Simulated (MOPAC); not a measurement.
**CH7BrSi2 (SMILES C[SiH]([SiH3])Br): levels of theory compared**

Aim: a comparison of 4 runs (MNDO, PM3, PM6-D3H4, PM7) of CH7BrSi2. 

Program for the calculation: MOPAC 23.2.5.

6 further runs of the same task are left out: 1 that didn't finish, 5 set aside as unsound or not needed.

### Step 1. Starting point

The species is CH7BrSi2 (11 atoms), meant as a singlet with charge 0. As SMILES, `C[SiH]([SiH3])Br`. The shape comes from a force field and isn't a relaxed structure.

Bond lengths: C1–Si2 1.806 Å, Si2–Si3 2.273 Å, Si2–Br4 2.213 Å, C1–H5 1.159 Å, C1–H6 1.105 Å, C1–H7 1.101 Å, Si2–H8 1.446 Å, Si3–H9 1.550 Å, Si3–H10 1.496 Å, Si3–H11 1.491 Å. Some angles: C1–Si2–Si3 108.1°, C1–Si2–Br4 108.7°, Si3–Si2–Br4 108.8°, C1–Si2–H8 110.7°, Si3–Si2–H8 109.8°, Br4–Si2–H8 110.7°, Si2–C1–H5 110.3°, Si2–C1–H6 114.9°, Si2–C1–H7 115.3°, Si2–Si3–H9 111.1°.

### Step 2. Energy and forces at MNDO (run 1)

The input, ch7brsi2.mop:

```
MNDO 1SCF BONDS DISP GRADIENTS AUX(PRECISION=6) THREADS=1
CH7BrSi2

C -0.674600 1 1.442200 1 -0.303300 1
Si -0.722200 1 -0.362500 1 -0.268000 1
Si 1.218200 1 -1.100200 1 0.657400 1
Br -0.848200 1 -1.108700 1 -2.347200 1
H -1.646900 1 1.860300 1 -0.776000 1
H -0.644400 1 1.926900 1 0.689800 1
H 0.137900 1 1.880400 1 -0.902500 1
H -1.846700 1 -0.829000 1 0.512200 1
H 1.385800 1 -0.565100 1 2.101900 1
H 2.421400 1 -0.613800 1 -0.087700 1
H 1.285000 1 -2.587600 1 0.744000 1
```

Command:

```sh
$ mopac ch7brsi2.mop
```

ch7brsi2.out:

```text
MOPAC v23.2.5
MNDO CALCULATION RESULTS
[...]
           Empirical Formula: C H7 Si2 Br  =    11 atoms
      MOLECULAR POINT GROUP   :   C1
[...]
     SCF FIELD WAS ACHIEVED
[...]
                              SUM =          1.33440 KCAL/MOL = FINAL HEAT OF FORMATION
          TOTAL ENERGY            =       -749.93277 EV
          ELECTRONIC ENERGY       =      -2136.77443 EV
          CORE-CORE REPULSION     =       1386.84165 EV
          COSMO AREA              =        152.13 SQUARE ANGSTROMS
          COSMO VOLUME            =        152.30 CUBIC ANGSTROMS
          GRADIENT NORM           =        127.18999          =       38.34922 PER ATOM
          IONIZATION POTENTIAL    =          9.939802 EV
          HOMO LUMO ENERGIES (EV) =         -9.940 -0.681
          NO. OF FILLED LEVELS    =         13
          MOLECULAR WEIGHT        =        155.1413         POINT GROUP:  C1
[...]
 DIPOLE           X         Y         Z       TOTAL
 POINT-CHG.     0.612     0.171     2.527     2.605
 HYBRID        -0.459     0.805    -0.174     0.943
 SUM            0.153     0.976     2.352     2.551
[...]
 * JOB ENDED NORMALLY *
[...]
```

Wall time 0.04 s (1 thread of Arm Neoverse N1, shared host).

### Step 3. Energy and forces at PM3 (run 2)

The input, job.mop:

```
DISP BONDS GRADIENTS 1SCF PM3 AUX(PRECISION=6) T=10M THREADS=1
CH7BrSi2 gradient

C     -0.674600 +1     1.442200 +1    -0.303300 +1
Si    -0.722200 +1    -0.362500 +1    -0.268000 +1
Si     1.218200 +1    -1.100200 +1     0.657400 +1
Br    -0.848200 +1    -1.108700 +1    -2.347200 +1
H     -1.646900 +1     1.860300 +1    -0.776000 +1
H     -0.644400 +1     1.926900 +1     0.689800 +1
H      0.137900 +1     1.880400 +1    -0.902500 +1
H     -1.846700 +1    -0.829000 +1     0.512200 +1
H      1.385800 +1    -0.565100 +1     2.101900 +1
H      2.421400 +1    -0.613800 +1    -0.087700 +1
H      1.285000 +1    -2.587600 +1     0.744000 +1
```

Command:

```sh
$ mopac job.mop
```

job.out:

```text
MOPAC v23.2.5
PM3 CALCULATION RESULTS
[...]
           Empirical Formula: C H7 Si2 Br  =    11 atoms
      MOLECULAR POINT GROUP   :   C1
[...]
     SCF FIELD WAS ACHIEVED
[...]
                              SUM =        -21.67177 KCAL/MOL = FINAL HEAT OF FORMATION
          TOTAL ENERGY            =       -725.58528 EV
          ELECTRONIC ENERGY       =      -2002.80960 EV
          CORE-CORE REPULSION     =       1277.22432 EV
          COSMO AREA              =        152.13 SQUARE ANGSTROMS
          COSMO VOLUME            =        152.30 CUBIC ANGSTROMS
          GRADIENT NORM           =         84.27573          =       25.41009 PER ATOM
          IONIZATION POTENTIAL    =          9.806733 EV
          HOMO LUMO ENERGIES (EV) =         -9.807 -1.772
          NO. OF FILLED LEVELS    =         13
          MOLECULAR WEIGHT        =        155.1413         POINT GROUP:  C1
[...]
 DIPOLE           X         Y         Z       TOTAL
 POINT-CHG.    -0.007     1.295     2.809     3.093
 HYBRID         0.072     0.358    -0.101     0.378
 SUM            0.065     1.653     2.708     3.173
[...]
 * JOB ENDED NORMALLY *
[...]
```

Wall time 0.04 s (1 thread of Arm Neoverse N1, shared host).

Run 3 isn't shown in full; the table further down has it.

### Step 4. Energy and forces at PM7 (run 4)

The input, job.mop:

```
PM7 1SCF DISP GRADIENTS BONDS AUX(PRECISION=9) THREADS=1
CH7BrSi2, PM7

C -0.674600 1 1.442200 1 -0.303300 1
Si -0.722200 1 -0.362500 1 -0.268000 1
Si 1.218200 1 -1.100200 1 0.657400 1
Br -0.848200 1 -1.108700 1 -2.347200 1
H -1.646900 1 1.860300 1 -0.776000 1
H -0.644400 1 1.926900 1 0.689800 1
H 0.137900 1 1.880400 1 -0.902500 1
H -1.846700 1 -0.829000 1 0.512200 1
H 1.385800 1 -0.565100 1 2.101900 1
H 2.421400 1 -0.613800 1 -0.087700 1
H 1.285000 1 -2.587600 1 0.744000 1
```

Command:

```sh
$ mopac job.mop
```

job.out:

```text
MOPAC v23.2.5
PM7 CALCULATION RESULTS
[...]
           Empirical Formula: C H7 Si2 Br  =    11 atoms
      MOLECULAR POINT GROUP   :   C1
[...]
     SCF FIELD WAS ACHIEVED
[...]
                              SUM =        -26.33104 KCAL/MOL = FINAL HEAT OF FORMATION
          TOTAL ENERGY            =       -643.36544 EV
          ELECTRONIC ENERGY       =      -2014.53940 EV
          CORE-CORE REPULSION     =       1371.17396 EV
          COSMO AREA              =        152.13 SQUARE ANGSTROMS
          COSMO VOLUME            =        152.30 CUBIC ANGSTROMS
          GRADIENT NORM           =         72.91764          =       21.98549 PER ATOM
          IONIZATION POTENTIAL    =         10.017681 EV
          HOMO LUMO ENERGIES (EV) =        -10.018 -0.287
          NO. OF FILLED LEVELS    =         13
          MOLECULAR WEIGHT        =        155.1413         POINT GROUP:  C1
[...]
 DIPOLE           X         Y         Z       TOTAL
 POINT-CHG.     0.653     0.794     2.474     2.679
 HYBRID        -0.505     0.743    -0.775     1.186
 SUM            0.148     1.537     1.699     2.296
[...]
 * JOB ENDED NORMALLY *
[...]
```

Wall time 0.04 s (1 thread of Arm Neoverse N1, shared host).

### Step 5. The series

```
run     level  heat of formation (kcal/mol)  dipole moment (D)  HOMO energy (eV)  LUMO energy (eV)  wall time
  1      MNDO                          1.33               2.55             -9.94             -0.68     0.04 s
  2       PM3                        -21.67               3.17             -9.81             -1.77     0.04 s
  3  PM6-D3H4                        -20.54               2.16             -8.73             -0.85     0.06 s
  4       PM7                        -26.33               2.30            -10.02             -0.29     0.04 s
```

### Step 6. What came out

| quantity | value |
| --- | --- |
| run 4: total energy | -23.64324 Eh |
| run 4: dipole moment | 2.30 D |
| run 4: HOMO energy | -10.02 eV |
| run 4: LUMO energy | -0.29 eV |
| run 4: HOMO–LUMO gap | 9.73 eV |
| run 4: dispersion energy | -2.15 kJ/mol |
| run 4: heat of formation at this unrelaxed shape | -26.3 kcal/mol |
| run 4: largest force on an atom | 1.744 eV/Å |

In words: The dipole moment (its size) runs from 2.16 D (PM6-D3H4) to 3.17 D (PM3). The HOMO–LUMO gap runs from 7.87 eV (PM6-D3H4) to 9.73 eV (PM7). Force-field and semi-empirical energies have zeros of their own, so their totals don't compare. All runs together took 0.18 s, the longest 0.06 s.
